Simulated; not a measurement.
# C3H9B2F: molecular dynamics, part 2 of 2

The plan is to follow the molecule's vibrations and see whether its bonds hold. The start is relaxed first. Runs: 288 steps of 1 fs under a Nosé-Hoover thermostat at 100 K; 40 steps of 2.5 fs under a Nosé-Hoover thermostat at 100 K. SMILES of the start: BC(C)C(B)F.

RKS B3LYP/STO-3G.

## (8) Snapshots as a file

Extended XYZ, with forces in eV/Å:

```xyz
15
time_fs=41.0 T=37 dE=0.1149
B    -0.696   -1.409   -0.097    0.170   -0.717   -0.500
C     0.036   -0.184    0.552    0.601   -0.204    0.009
C     1.546   -0.391    0.954   -0.131   -0.759   -0.845
C     0.008    1.012   -0.560    0.519    0.568    0.326
B    -1.493    1.046   -0.982   -0.455   -0.010   -0.625
F     0.629    2.178   -0.032   -0.457   -0.314   -0.079
H    -0.238   -1.993   -1.013    0.221    0.249    0.078
H    -1.720   -1.836    0.268   -0.237    0.213    0.341
H    -0.467    0.154    1.461   -0.447    0.405    0.212
H     1.917    0.528    1.402    0.204    0.431    0.293
H     2.130   -0.583    0.031    0.007   -0.127    0.405
H     1.686   -1.232    1.666   -0.122    0.295   -0.248
H     0.623    0.671   -1.431    0.079   -0.311    0.101
H    -2.248    1.896   -0.717   -0.105    0.143    0.222
H    -1.884    0.134   -1.640    0.153    0.137    0.310
15
time_fs=82.0 T=51 dE=0.1161
B    -0.616   -1.450   -0.067   -0.159   -0.267   -0.526
C     0.033   -0.160    0.520    1.082    0.161    0.483
C     1.523   -0.476    0.965   -0.183    1.158   -0.001
C     0.037    1.015   -0.607    0.268    0.612    0.256
B    -1.492    1.116   -0.958    0.084   -0.699   -0.428
F     0.566    2.201   -0.046    0.154    0.054    0.199
H    -0.025   -2.051   -0.907   -0.272    0.215    0.362
H    -1.677   -1.815    0.265   -0.089   -0.151    0.090
H    -0.432    0.285    1.414   -0.507   -0.171   -0.056
H     2.068    0.471    1.225   -0.453   -0.669   -0.168
H     2.066   -0.988    0.168    0.233   -0.207   -0.192
H     1.472   -1.113    1.854    0.238   -0.173    0.180
H     0.742    0.689   -1.404   -0.237   -0.300   -0.346
H    -2.164    1.925   -0.470   -0.230    0.357    0.176
H    -1.985    0.274   -1.621    0.072    0.080   -0.028
15
time_fs=123.0 T=82 dE=0.0893
B    -0.672   -1.490   -0.086    1.191    0.690    0.103
C     0.041   -0.196    0.529   -0.938    0.385    0.378
C     1.532   -0.409    0.946    0.080   -0.237   -0.271
C     0.011    1.037   -0.563    0.121    0.039   -0.107
B    -1.507    1.112   -1.006    0.311   -0.625    0.272
F     0.622    2.195   -0.021   -0.255   -0.321    0.044
H    -0.152   -2.002   -1.014   -0.307   -0.037    0.098
H    -1.614   -1.930    0.430   -0.438   -0.226   -0.030
H    -0.493    0.173    1.442    0.175   -0.128   -0.534
H     2.038    0.568    1.020   -0.050    0.018    0.070
H     2.066   -1.019    0.192   -0.026    0.056    0.329
H     1.556   -0.897    1.936    0.227   -0.087   -0.190
H     0.649    0.659   -1.398    0.046    0.015   -0.144
H    -2.279    1.867   -0.567   -0.089    0.264   -0.038
H    -1.870    0.217   -1.691   -0.047    0.194    0.021
15
time_fs=165.0 T=59 dE=0.1496
B    -0.653   -1.436   -0.071    0.482    0.188   -0.564
C     0.023   -0.153    0.554   -0.063   -1.199   -0.471
C     1.544   -0.365    0.926   -0.589    0.483    0.369
C     0.022    0.996   -0.592   -1.121   -0.390    0.455
B    -1.504    1.101   -1.000    0.141    0.203   -0.554
F     0.612    2.115    0.005    0.348    0.704   -0.309
H    -0.141   -1.955   -0.999   -0.060   -0.040    0.223
H    -1.679   -1.831    0.307   -0.291   -0.196    0.205
H    -0.600    0.199    1.396    0.596    0.271    0.216
H     1.921    0.607    1.271    0.213    0.132    0.099
H     2.117   -0.640    0.027   -0.040   -0.289    0.130
H     1.687   -1.094    1.743   -0.030   -0.069   -0.258
H     0.599    0.594   -1.456    0.429    0.064    0.004
H    -2.134    2.062   -0.772   -0.181   -0.054    0.171
H    -1.994    0.194   -1.593    0.167    0.193    0.284
15
time_fs=206.0 T=68 dE=0.1558
B    -0.616   -1.497   -0.062    0.310   -0.106   -0.055
C     0.080   -0.216    0.569   -0.989    0.507   -1.512
C     1.551   -0.460    0.975   -0.041    1.156    0.715
C    -0.004    1.014   -0.557   -0.318   -0.524   -0.172
B    -1.516    1.189   -1.012    0.037   -0.046    0.514
F     0.570    2.211   -0.076    0.169   -0.330    0.180
H     0.004   -2.232   -0.754   -0.109    0.249    0.105
H    -1.740   -1.777    0.154    0.056    0.192    0.019
H    -0.542    0.180    1.372    0.130    0.027    0.897
H     2.013    0.453    1.429   -0.277   -0.482   -0.376
H     2.136   -0.770    0.114    0.350   -0.191   -0.365
H     1.560   -1.243    1.729    0.302   -0.514    0.407
H     0.567    0.625   -1.431    0.471    0.113   -0.119
H    -2.152    2.074   -0.567   -0.051   -0.081   -0.205
H    -1.989    0.399   -1.742   -0.040    0.030   -0.032
15
time_fs=247.0 T=125 dE=0.0830
B    -0.640   -1.463   -0.073   -0.532    0.303    0.161
C     0.050   -0.186    0.525    0.315    0.124    0.041
C     1.548   -0.411    0.961   -0.554   -0.813   -0.189
C     0.012    1.027   -0.598   -0.044   -0.609    0.168
B    -1.525    1.127   -0.998    0.451    0.213    0.430
F     0.598    2.161   -0.021    0.111    0.361    0.086
H    -0.085   -2.135   -0.854    0.083   -0.081   -0.044
H    -1.756   -1.707    0.227    0.188   -0.132   -0.064
H    -0.469    0.248    1.393   -0.220   -0.210    0.197
H     1.989    0.545    1.203    0.473    0.825    0.142
H     2.159   -0.912    0.182   -0.294    0.169    0.182
H     1.555   -1.028    1.877    0.120    0.002   -0.163
H     0.690    0.611   -1.379   -0.129    0.254   -0.498
H    -2.244    1.940   -0.531    0.220   -0.146   -0.136
H    -1.953    0.291   -1.685   -0.186   -0.261   -0.315
15
time_fs=288.0 T=65 dE=0.2112
B    -0.705   -1.413   -0.105   -0.268   -0.352    0.593
C    -0.017   -0.177    0.546    1.020    0.039    0.682
C     1.512   -0.324    0.905    0.014   -0.660   -0.203
C     0.051    0.998   -0.595   -0.260    1.289    0.610
B    -1.452    1.024   -0.976   -0.994    0.736    0.260
F     0.635    2.141    0.021   -0.266   -0.246   -0.415
H    -0.176   -1.906   -1.005    0.128   -0.333   -0.542
H    -1.700   -1.872    0.334    0.125    0.105   -0.167
H    -0.486    0.164    1.494   -0.356    0.411   -0.683
H     1.942    0.685    0.968    0.036    0.143    0.105
H     2.001   -0.864    0.089    0.372   -0.097   -0.111
H     1.707   -0.864    1.847   -0.279    0.038   -0.039
H     0.686    0.685   -1.452    0.275   -0.535    0.175
H    -2.228    1.839   -0.588    0.392   -0.315   -0.087
H    -1.876    0.114   -1.583    0.060   -0.222   -0.177
```

On run 1: Against a set 100 K the second half averages 81 K with a spread of 21 K; 9 meV/atom has gone into potential energy, and a thermostat that acts over some 100 fs has not made it up in 288 fs. The conserved energy strays from its start by at most 0.35 meV/atom, 4.5 % of the mean kinetic energy, fair for a step of 1 fs. No bond forms or breaks.

## (9) Run 2

40 steps of 2.5 fs under a Nosé-Hoover thermostat at 100 K, from the relaxed start.

input.yaml

```yaml
crystal:
  periodic: [false, false, false]
  atoms:
    - { symbol: B, position_ang: [-0.671153, -1.437537, -0.069076] }
    - { symbol: C, position_ang: [0.045333, -0.174942, 0.54277] }
    - { symbol: C, position_ang: [1.541988, -0.429131, 0.93335] }
    - { symbol: C, position_ang: [0.027971, 1.021884, -0.576997] }
    - { symbol: B, position_ang: [-1.488853, 1.080977, -1.002558] }
    - { symbol: F, position_ang: [0.588939, 2.187958, -0.017199] }
    - { symbol: H, position_ang: [-0.150241, -2.036516, -0.934608] }
    - { symbol: H, position_ang: [-1.721166, -1.791978, 0.32111] }
    - { symbol: H, position_ang: [-0.479757, 0.222901, 1.429221] }
    - { symbol: H, position_ang: [2.018973, 0.524449, 1.211981] }
    - { symbol: H, position_ang: [2.099037, -0.868913, 0.092069] }
    - { symbol: H, position_ang: [1.606064, -1.114919, 1.792873] }
    - { symbol: H, position_ang: [0.679463, 0.654018, -1.40973] }
    - { symbol: H, position_ang: [-2.220631, 1.913844, -0.618062] }
    - { symbol: H, position_ang: [-1.897967, 0.197005, -1.665844] }
basis:
  gaussian: { orbitals: STO-3G }
hamiltonian:
  xc: b3lyp
md:
  timestep: 2.5
  n_steps: 40
  ensemble: nvt_nose_hoover
  temperature: 100.0
  initial_velocities: maxwell_boltzmann
  seed: 93536
  nose_hoover: { tau: 100.0, chain_length: 1 }
scf:
  lower_state_search: "off"
```

Command:

```console
dft run input.yaml --threads 1 --pin off --max-ram 2048MiB --backend cpu --events-out ev --progress --plain --runs-dir out
```

Log, shortened:

```text
Warning: RAYON_NUM_THREADS=1 ignored (pool sized by the plan → 1); use --threads N
[...]
Functional definition: B3LYP
[...]
599 factors; integrals over basis functions are off by at most 1.8e-5 eV
[...]
mean field -7231.22222461 eV, -265.7425152558 hartree, gradient 9.1e-6 eV, S^2 0.000000; 0 other end points of the search recorded, 0 dependent functions left out
[...]
reference -7231.22242755 eV, -265.7425227138 hartree; 23, 23 occupied and 16, 16 virtual orbitals, 599 factors
[...]
Atom 11 at     1.563059    -1.068180     1.806348 Å, force    -0.172407     0.210905    -0.580641 eV/Å
Atom 12 at     0.591942     0.662733    -1.519961 Å, force    -0.109364    -0.083481    -0.013505 eV/Å
Atom 13 at    -2.153997     2.035698    -0.340192 Å, force    -0.111702     0.082845    -0.018549 eV/Å
Atom 14 at    -2.117890     0.419085    -1.554177 Å, force    -0.203386    -0.329996    -0.356782 eV/Å
Dipole moment:     0.054599    -0.079466    -0.011047 e Å
Checks for a lower state left out: stability, starts, cluster_reference, orbital_swaps, neighbouring_geometries, increment
```

Run time: 86 s. Hardware: 1 thread of Arm Neoverse V2, shared host; peak memory 0.091 GiB.

## (10) Frames and traces

One step in 2; energies are changes from step 0:

```
time (fs)  T (K)  potential energy change (meV/atom)  conserved energy change (meV/atom)
      0.0    100                                 0.0                                0.00
      5.0     62                                 5.0                                0.81
     10.0     65                                 5.2                                1.31
     15.0     59                                 6.4                                1.72
     20.0     59                                 6.1                                1.38
     25.0     48                                 7.1                                1.14
     30.0     46                                 7.9                                1.66
     35.0     50                                 7.8                                1.97
     40.0     50                                 8.0                                2.03
     45.0     61                                 6.5                                1.66
     50.0     47                                 8.6                                2.04
     55.0     53                                 8.4                                2.38
     60.0     60                                 8.1                                2.68
     65.0     67                                 7.4                                2.56
     70.0     68                                 7.2                                2.21
     75.0     64                                 8.6                                2.88
     80.0     69                                 7.9                                2.54
     85.0     69                                 8.3                                2.66
     90.0     61                                 8.7                                1.87
     95.0     55                                10.2                                2.47
    100.0     57                                10.1                                2.33
```

time (fs), T (K) and a bar:
```
      0.0        100 ##############################
      5.0         62 ###########
      7.5         41 
     12.5         56 ########
     17.5         46 ###
     22.5         45 ##
     25.0         48 ####
     30.0         46 ###
     35.0         50 #####
     40.0         50 #####
     42.5         49 ####
     47.5         54 #######
     52.5         45 ##
     57.5         65 ############
     60.0         60 ##########
     65.0         67 #############
     70.0         68 ##############
     75.0         64 ############
     77.5         75 #################
     82.5         67 #############
     87.5         66 #############
     92.5         47 ###
     95.0         55 #######
    100.0         57 ########
```

## (11) Frames from the trajectory

Positions (Å) and forces (eV/Å):

```xyz
15
time_fs=15.0 T=59 dE=0.0959
B    -0.655   -1.408   -0.114   -0.211   -0.533   -0.068
C     0.070   -0.182    0.553   -0.671    0.013   -0.152
C     1.556   -0.430    0.986   -0.369   -0.839   -1.135
C     0.012    1.006   -0.605    0.876    0.166    0.394
B    -1.513    1.106   -0.967   -0.364   -0.565   -0.370
F     0.584    2.168   -0.036    0.007    0.067   -0.087
H    -0.122   -1.992   -0.988    0.001    0.102    0.080
H    -1.735   -1.784    0.206    0.337    0.251    0.026
H    -0.512    0.212    1.424    0.473   -0.102   -0.353
H     2.023    0.521    1.171    0.566    0.918    0.410
H     2.143   -0.957    0.200   -0.397    0.280    0.195
H     1.585   -1.057    1.878    0.015   -0.073    0.482
H     0.676    0.672   -1.465   -0.513   -0.072    0.424
H    -2.213    1.975   -0.616    0.052    0.163    0.100
H    -2.006    0.194   -1.549    0.200    0.226    0.054
15
time_fs=27.5 T=35 dE=0.1495
B    -0.639   -1.419   -0.154   -0.059    1.169    1.264
C     0.075   -0.181    0.534    0.206   -0.314    0.026
C     1.546   -0.416    1.004    0.231    0.370    0.572
C     0.009    0.991   -0.566   -0.596   -0.142   -0.507
B    -1.534    1.106   -0.946    0.871   -0.373   -0.184
F     0.592    2.164   -0.057    0.223    0.152   -0.007
H    -0.121   -1.952   -1.010    0.585   -0.748   -1.011
H    -1.705   -1.713    0.186   -0.485   -0.338    0.094
H    -0.449    0.205    1.407   -0.571    0.059    0.419
H     2.090    0.545    1.208   -0.534   -0.553   -0.283
H     2.102   -0.989    0.262    0.366   -0.185   -0.274
H     1.525   -0.987    1.954    0.099    0.068   -0.293
H     0.572    0.597   -1.445    0.312    0.192   -0.084
H    -2.117    2.029   -0.592   -0.695    0.598    0.211
H    -2.049    0.239   -1.558    0.047    0.045    0.058
15
time_fs=42.5 T=49 dE=0.1329
B    -0.618   -1.423   -0.160   -0.411   -1.575   -0.612
C     0.053   -0.212    0.556   -0.176    0.360    0.037
C     1.542   -0.418    1.011   -0.852    1.557    0.805
C    -0.006    0.997   -0.567    0.526    0.082   -0.336
B    -1.533    1.141   -0.929   -0.689   -0.038   -0.068
F     0.613    2.167   -0.080    0.089   -0.070    0.226
H    -0.064   -2.012   -1.057   -0.318    0.616    0.682
H    -1.699   -1.839    0.153    0.631    0.402   -0.120
H    -0.550    0.118    1.428    0.290    0.087   -0.164
H     1.986    0.585    1.168    0.038   -0.167   -0.166
H     2.115   -0.946    0.279    0.708   -0.725   -0.841
H     1.585   -0.919    1.983   -0.045   -0.416    0.068
H     0.597    0.626   -1.461   -0.399    0.077    0.543
H    -2.245    2.022   -0.557    0.502   -0.322   -0.115
H    -2.021    0.262   -1.555    0.107    0.134    0.060
15
time_fs=57.5 T=65 dE=0.0941
B    -0.605   -1.497   -0.152    0.646    1.425    0.471
C     0.018   -0.210    0.564   -0.498    0.190   -0.075
C     1.520   -0.381    0.998   -0.147   -0.260   -0.010
C    -0.018    1.014   -0.573    0.364    0.111    0.838
B    -1.540    1.147   -0.922    0.175    0.156    0.002
F     0.647    2.167   -0.080   -0.329   -0.287    0.163
H    -0.010   -1.944   -1.030    0.383   -0.481   -0.532
H    -1.642   -1.912    0.111   -0.737   -0.361    0.323
H    -0.579    0.148    1.442    0.373   -0.232   -0.437
H     1.986    0.603    1.171   -0.081    0.020    0.040
H     2.095   -0.910    0.220   -0.034    0.084    0.015
H     1.576   -0.977    1.927    0.022    0.125   -0.076
H     0.596    0.623   -1.398    0.172   -0.357   -0.658
H    -2.195    2.016   -0.498   -0.141    0.110    0.091
H    -2.018    0.317   -1.586   -0.168   -0.243   -0.156
15
time_fs=72.5 T=62 dE=0.1243
B    -0.562   -1.497   -0.131   -0.804   -1.075    0.474
C    -0.016   -0.187    0.517    0.485    0.078    0.267
C     1.470   -0.355    0.975    0.895   -1.015   -0.570
C     0.006    1.002   -0.563   -0.942    0.109   -0.973
B    -1.542    1.164   -0.913    0.197   -0.488   -0.159
F     0.665    2.140   -0.064    0.127   -0.058    0.072
H     0.077   -2.048   -0.969   -0.403    0.278    0.197
H    -1.578   -1.998    0.304    0.891    0.376   -0.615
H    -0.582    0.156    1.395   -0.250    0.012    0.070
H     1.873    0.643    1.196    0.121    0.063    0.293
H     2.100   -0.801    0.154   -0.585    0.419    0.601
H     1.563   -1.036    1.850   -0.104    0.488   -0.180
H     0.539    0.578   -1.454    0.246    0.248    0.172
H    -2.193    2.007   -0.427   -0.131    0.101   -0.028
H    -2.043    0.325   -1.607    0.256    0.464    0.380
15
time_fs=85.0 T=69 dE=0.1244
B    -0.539   -1.534   -0.086   -1.110   -0.749   -0.328
C    -0.021   -0.174    0.501   -0.577    0.012   -0.014
C     1.457   -0.336    0.961   -0.240    0.793    0.976
C    -0.013    1.025   -0.627    0.482    0.177    1.078
B    -1.530    1.186   -0.897   -0.824   -0.769   -0.893
F     0.675    2.108   -0.042   -0.043    0.373   -0.055
H     0.024   -2.033   -1.002   -0.048    0.157    0.307
H    -1.535   -2.099    0.325    1.006    0.609   -0.241
H    -0.641    0.176    1.356    0.335   -0.040   -0.195
H     1.850    0.635    1.325   -0.108   -0.182   -0.272
H     2.069   -0.689    0.145    0.591   -0.332   -0.584
H     1.503   -1.034    1.799    0.165   -0.376    0.216
H     0.589    0.652   -1.470    0.138   -0.367   -0.575
H    -2.197    2.010   -0.410   -0.028    0.171    0.161
H    -2.044    0.344   -1.583    0.260    0.523    0.420
15
time_fs=100.0 T=57 dE=0.1517
B    -0.549   -1.573   -0.079    0.890    1.188    0.410
C    -0.040   -0.176    0.462    0.018    0.176    0.622
C     1.463   -0.326    0.978   -0.436    0.775    1.083
C    -0.004    1.025   -0.647    0.111    0.145    0.483
B    -1.559    1.205   -0.911    0.707    0.312    0.430
F     0.691    2.103   -0.026   -0.376   -0.052   -0.446
H     0.015   -2.021   -0.979    0.096   -0.398   -0.642
H    -1.357   -2.152    0.489   -0.791   -0.569    0.293
H    -0.631    0.228    1.326    0.240   -0.425   -0.441
H     1.787    0.670    1.397   -0.264   -0.793   -0.538
H     2.114   -0.590    0.147    0.402   -0.239   -0.283
H     1.563   -1.068    1.806   -0.172    0.211   -0.581
H     0.592    0.663   -1.520   -0.109   -0.084   -0.013
H    -2.154    2.036   -0.340   -0.112    0.083   -0.018
H    -2.118    0.419   -1.554   -0.203   -0.330   -0.357
```

Reading of run 2. Against a set 100 K the second half averages 62 K with a spread of 8 K; 8 meV/atom has gone into potential energy, and a thermostat that acts over some 100 fs has not made it up in 100 fs. The conserved energy strays from its start by at most 3.43 meV/atom, 53 % of the mean kinetic energy, which is poor: the step of 2.5 fs is too long for the fastest motion. No bond forms or breaks.

## (12) Results

This closing draws on all 2 parts.

| quantity | value |
| --- | --- |
| relaxation of the start | 19 moves, 0.863 eV lower |
| run 1: length | 288 steps of 1 fs |
| run 1: temperature, first and last step | 100 and 65 K |
| run 1: temperature, second half | mean 81 K, from 40 to 130 K |
| run 1: potential energy, second half | +9 meV/atom from this run's first step |
| run 1: largest change of the conserved energy | 0.35 meV/atom |
| run 1: bonds formed or broken | 0 |
| run 2: length | 40 steps of 2.5 fs |
| run 2: temperature, first and last step | 100 and 57 K |
| run 2: temperature, second half | mean 62 K, from 45 to 75 K |
| run 2: potential energy, second half | +8 meV/atom from this run's first step |
| run 2: largest change of the conserved energy | 3.43 meV/atom |
| run 2: bonds formed or broken | 0 |

In words: Mean temperatures of the second halves: 81 K, 62 K. No bond formed or broke in any run. Averages from a run of 100 fs with 15 atoms are rough. The nuclei move classically, without zero-point motion, which matters most for hydrogen. In so small a basis the energies are only a sketch.
